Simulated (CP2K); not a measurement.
**BSiPNH7 (SMILES BP[SiH2]N): GFN0-xTB**

What is the energy change on altering one bond length of BSiPNH7 at GFN0-xTB? 

The calculation is run with CP2K 2026.2.

2 further runs of the same task are left out: 2 set aside as unsound or not needed.

### 1 The molecule

The species is BSiPNH7 (11 atoms), meant as a singlet with charge 0. SMILES: `BP[SiH2]N`. The shape is that of a GFN2-xTB optimisation. This is one conformer, not always the lowest.

Bond lengths: B1–P2 1.823 Å, P2–Si3 2.232 Å, Si3–N4 1.714 Å, B1–H5 1.169 Å, B1–H6 1.171 Å, P2–H7 1.379 Å, Si3–H8 1.476 Å, Si3–H9 1.463 Å, N4–H10 1.005 Å, N4–H11 1.006 Å. Some angles: B1–P2–Si3 106.0°, P2–Si3–N4 103.3°, B1–P2–H7 103.5°, Si3–P2–H7 101.6°, P2–B1–H5 121.0°, P2–B1–H6 118.1°, P2–Si3–H8 112.2°, P2–Si3–H9 108.5°, N4–Si3–H8 114.3°, N4–Si3–H9 108.8°.

### 2 The energy at GFN0-xTB

Input file molecule.xyz:

```xyz
11

B     -0.396700     2.313190     0.497760
P      0.696940     0.859610     0.612740
Si    -0.483940    -0.861530    -0.177140
N      0.634450    -2.159760    -0.132910
H     -0.018240     3.315820     0.030820
H     -1.445710     2.256600     1.014600
H      1.607780     1.061090    -0.403440
H     -1.043530    -0.587060    -1.514970
H     -1.573700    -1.144260     0.757770
H      0.397390    -3.063430    -0.504250
H      1.625260    -1.990280    -0.180980
```

Input file gas.inp:

```
&GLOBAL
  PROJECT gas
  RUN_TYPE ENERGY
  PRINT_LEVEL MEDIUM
&END GLOBAL
&FORCE_EVAL
  METHOD QS
  &DFT
    &QS
      METHOD XTB
      EPS_DEFAULT 1.0E-10
      &XTB
        GFN_TYPE 0
        CHECK_ATOMIC_CHARGES F
      &END XTB
    &END QS
    &POISSON
      PERIODIC NONE
      POISSON_SOLVER ANALYTIC
    &END POISSON
    &SCF
      SCF_GUESS ATOMIC
      EPS_SCF 1.0E-06
      MAX_SCF 150
      ADDED_MOS 8
      &DIAGONALIZATION
        ALGORITHM STANDARD
      &END DIAGONALIZATION
      &MIXING
        METHOD DIRECT_P_MIXING
        ALPHA 0.4
      &END MIXING
    &END SCF
    &PRINT
      &MOMENTS
        PERIODIC F
        REFERENCE COM
        MAX_MOMENT 1
      &END MOMENTS
      &MO ON
        ENERGIES T
        OCCUPATION_NUMBERS T
        NDIGITS 6
        &EACH
          QS_SCF 0
        &END EACH
        ADD_LAST NUMERIC
      &END MO
      &HIRSHFELD OFF
      &END HIRSHFELD
    &END PRINT
  &END DFT
  &SUBSYS
    &CELL
      ABC 19.2 22.4 18.5
      PERIODIC NONE
    &END CELL
    &TOPOLOGY
      COORD_FILE_NAME molecule.xyz
      COORD_FILE_FORMAT XYZ
      &CENTER_COORDINATES
      &END CENTER_COORDINATES
    &END TOPOLOGY
  &END SUBSYS
&END FORCE_EVAL
```

On the command line:

```
$ OMP_NUM_THREADS=1 cp2k.psmp -i gas.inp -o gas.out
```

The log of the run:

```text
CP2K| version string:                                       CP2K version 2026.2
[...]
 GLOBAL| Method name                                                        CP2K
[...]
 GLOBAL| Run type                                                         ENERGY
[...]
                             - Atoms:                                         11
[...]
                             - Spherical basis functions:                     40
[...]
 Number of electrons:                                                         24
[...]
 TB_DIPOLE| Moment [Debye]         -0.45286704      -0.14160454      -0.44347859
 TB_DIPOLE| Derivative [a.u.]       0.00000000       0.00000000       0.00000000
[...]
 ENERGY| Total FORCE_EVAL ( QS ) energy [hartree]            -12.367566970475600
[...]
```

Run time: 0.38 s. Hardware: 1 thread of Arm Neoverse N1, shared host; peak memory 0.14 GiB.

### 3 The distorted shape at the same level

Input file molecule.xyz:

```xyz
11

B     -0.291771     2.318851     0.446062
P      0.801869     0.865271     0.561042
Si    -0.379011    -0.855869    -0.228838
N      0.739379    -2.154099    -0.184608
H      0.086689     3.321481    -0.020878
H     -1.445710     2.256600     1.014600
H      1.712709     1.066751    -0.455138
H     -0.938601    -0.581399    -1.566668
H     -1.468771    -1.138599     0.706072
H      0.502319    -3.057769    -0.555948
H      1.730189    -1.984619    -0.232678
```

Input file mol.inp:

```
&GLOBAL
 PROJECT mol
 RUN_TYPE ENERGY
 PRINT_LEVEL MEDIUM
&END GLOBAL

&FORCE_EVAL
 METHOD QUICKSTEP
 &DFT
  CHARGE 0
  MULTIPLICITY 1
  &QS
   METHOD XTB
   EPS_DEFAULT 1.0E-10
   &XTB
    GFN_TYPE 0
    CHECK_ATOMIC_CHARGES F
   &END XTB
  &END QS
  ! no periodic images
  &POISSON
   PERIODIC NONE
   POISSON_SOLVER ANALYTIC
  &END POISSON
  &SCF
   SCF_GUESS ATOMIC
   EPS_SCF 1.0E-06
   MAX_SCF 150
   ADDED_MOS 8
   &DIAGONALIZATION
    ALGORITHM STANDARD
   &END DIAGONALIZATION
   &MIXING
    METHOD DIRECT_P_MIXING
    ALPHA 0.4
   &END MIXING
  &END SCF
  ! extra output
  &PRINT
   &MOMENTS
    PERIODIC F
    REFERENCE COM
    MAX_MOMENT 1
   &END MOMENTS
   &MO ON
    ENERGIES T
    OCCUPATION_NUMBERS T
    NDIGITS 6
    &EACH
     QS_SCF 0
    &END EACH
    ADD_LAST NUMERIC
   &END MO
   &HIRSHFELD OFF
   &END HIRSHFELD
  &END PRINT
 &END DFT
 ! atoms, cell and kinds
 &SUBSYS
  ! box in angstrom
  &CELL
   ABC [angstrom] 19.2 22.4 18.6
   PERIODIC NONE
  &END CELL
  &TOPOLOGY
   COORD_FILE_NAME molecule.xyz
   COORD_FILE_FORMAT XYZ
   &CENTER_COORDINATES
   &END CENTER_COORDINATES
  &END TOPOLOGY
 &END SUBSYS
&END FORCE_EVAL
```

On the command line:

```
$ OMP_NUM_THREADS=1 cp2k.psmp mol.inp > mol.out
```

The log of the run:

```text
CP2K| version string:                                       CP2K version 2026.2
[...]
 GLOBAL| Method name                                                        CP2K
[...]
 GLOBAL| Run type                                                         ENERGY
[...]
                             - Atoms:                                         11
[...]
                             - Spherical basis functions:                     40
[...]
 Number of electrons:                                                         24
[...]
 TB_DIPOLE| Moment [Debye]          0.00618705      -0.17046610      -0.65122884
 TB_DIPOLE| Derivative [a.u.]       0.00000000       0.00000000       0.00000000
[...]
 ENERGY| Total FORCE_EVAL ( QS ) energy [hartree]            -12.364309983104613
[...]
```

Wall time 0.38 s (1 thread of Arm Neoverse N1, shared host); peak memory 0.14 GiB.

### 4 Outcome

At GFN0-xTB:

```
                                                         quantity         value
                                        first shape: total energy  -12.36757 Eh
           first shape: dipole moment (from atomic charges alone)        0.65 D
                                         first shape: HOMO energy     -10.75 eV
                                         first shape: LUMO energy      -7.33 eV
                                       first shape: HOMO–LUMO gap       3.42 eV
                                   first shape: dispersion energy  -8.81 kJ/mol
                                    distorted shape: total energy  -12.36431 Eh
       distorted shape: dipole moment (from atomic charges alone)        0.67 D
                                     distorted shape: HOMO energy     -10.75 eV
                                     distorted shape: LUMO energy      -7.34 eV
                                   distorted shape: HOMO–LUMO gap       3.41 eV
                               distorted shape: dispersion energy  -8.82 kJ/mol
energy change with the B1–H6 bond stretched from 1.171 to 1.288 Å      0.089 eV
```

**Reading.** With the B1–H6 bond stretched from 1.171 to 1.288 Å the energy rises by 0.09 eV (2.0 kcal/mol). The first shape isn't relaxed at this level, so the change isn't measured from a minimum. The dipole (first shape) comes from point charges on the atoms alone, without atomic dipoles, so it is partial. The dipole (distorted shape) comes from point charges on the atoms alone, without atomic dipoles, so it is partial.
